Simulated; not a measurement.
**TiNCl (singlet): the correlation ladder, def2-SVP**

An exercise on one series of results from a longer session: the logs are not shown, and one member is left open.

Computed with an electronic-structure code, Gaussian basis. Level: def2-SVP, core rule «outside noble gas», up to 15 orbitals frozen.

To be run: UHF; CCSD(T) on RHF; CCSD(T) on UHF; CISD; CCSDT(Q) on RHF; CASSCF and MRCISD+Q, 8 electrons in 8 orbitals; CASSCF and NEVPT2, 8 electrons in 8 orbitals.

9 further runs of the same task are left out: 3 that didn't finish, 6 set aside as unsound or not needed. Runs told in other sessions of the task aren't counted.

## The system

The geometry is a PBE0/def2-TZVP stationary point (not a proven minimum).

3 atoms, charge 0, spin multiplicity 1.

Atoms are counted from 1 here; the program's logs count them from 0.

Bond lengths: Ti1–N2 1.545 Å, Ti1–Cl3 2.275 Å. Angles: N2–Ti1–Cl3 118.0°.

The first run:

in.yaml

```yaml
crystal:
  periodic: [false, false, false]
  atoms:
    - {symbol: Ti, position_ang: [0.000000, -0.356338, -0.660404]}
    - {symbol: N, position_ang: [0.000000, 0.806371, -1.677793]}
    - {symbol: Cl, position_ang: [0.000000, 0.162532, 1.554506]}
basis:
  gaussian: {orbitals: def2-SVP}
magnetization: {spin_polarized: true, initial_magnetization: 0}
hamiltonian: {xc: hf}
output: {orbitals: {seedname: orbitals}}
```

Run with:

```bash
$ dft run in.yaml --threads 1 --pin off --events-out ev --progress --plain --max-ram 2393MiB
```

Among the steps run: UHF; CCSD(T) on RHF; CCSD(T) on UHF; CISD; CCSDT(Q) on RHF; CASSCF and MRCISD+Q, 8 electrons in 8 orbitals; CASSCF and NEVPT2, 8 electrons in 8 orbitals.

One table of the session follows, with a row left open; its other results are not shown here.

It belongs to the step «Misses and costs». 

```
           method  from RCCSDT(Q) (meV)
              RHF              +13052.6
              UHF              +12849.4
             RMP2                 +17.4
             UMP2               +2097.0
            RCCSD                +835.8
            UCCSD                +840.8
         RCCSD(T)                +102.6
         UCCSD(T)                +251.9
           RCCSDT                 +81.7
        RCCSDT(Q)                     0
  CASSCF frontier               +7507.8
  NEVPT2 frontier               +1070.4
  MRCISD frontier                +700.6
MRCISD+Q frontier                     ?
```

**Question.** Estimate the row for MRCISD+Q frontier.

**Answer.** from RCCSDT(Q) (meV): +97.2. In the column «from RCCSDT(Q) (meV)» it lies between RCCSDT (+81.7) and RCCSD(T) (+102.6).

Not comparable, so not listed: CISD (they don't share determinant, frozen orbitals or solution with the rows shown, or repeat one).

To keep in mind: The determinant of HF (⟨S²⟩ 0.79) is far from a pure spin state, so its energy mixes those of several spin states; that is harmless only where they are near-degenerate. The determinant of CCSD(T) (⟨S²⟩ 0.79) is far from a pure spin state, so its energy mixes those of several spin states; high orders of coupled cluster remove much of that, low ones don't. The program flags RCCSD(T), UCCSD(T) as in doubt, so read those rows with care; the flags are large difference, large orbital response. Warnings: restricted reference is unstable; spin contamination; large T1 diagnostic. Restricted and unrestricted rows rest on different reference determinants; a gap between their highest levels can come from leftover correlation error, from unlike frozen cores or from another state. Warnings in the runs' records: large orbital response.

Cost: 7 timed runs behind this (inputs of 3 atoms) took 3.2 to 94 s of wall time each (median 13 s), on one thread of Arm Neoverse V1. For example: CCSDT(Q)/def2-SVP, 42 s; CCSD(T)/def2-SVP (2 runs), 6.5 to 94 s each. This isn't a like-for-like benchmark. The hosts were shared, so the times are rough. The program was a development build.
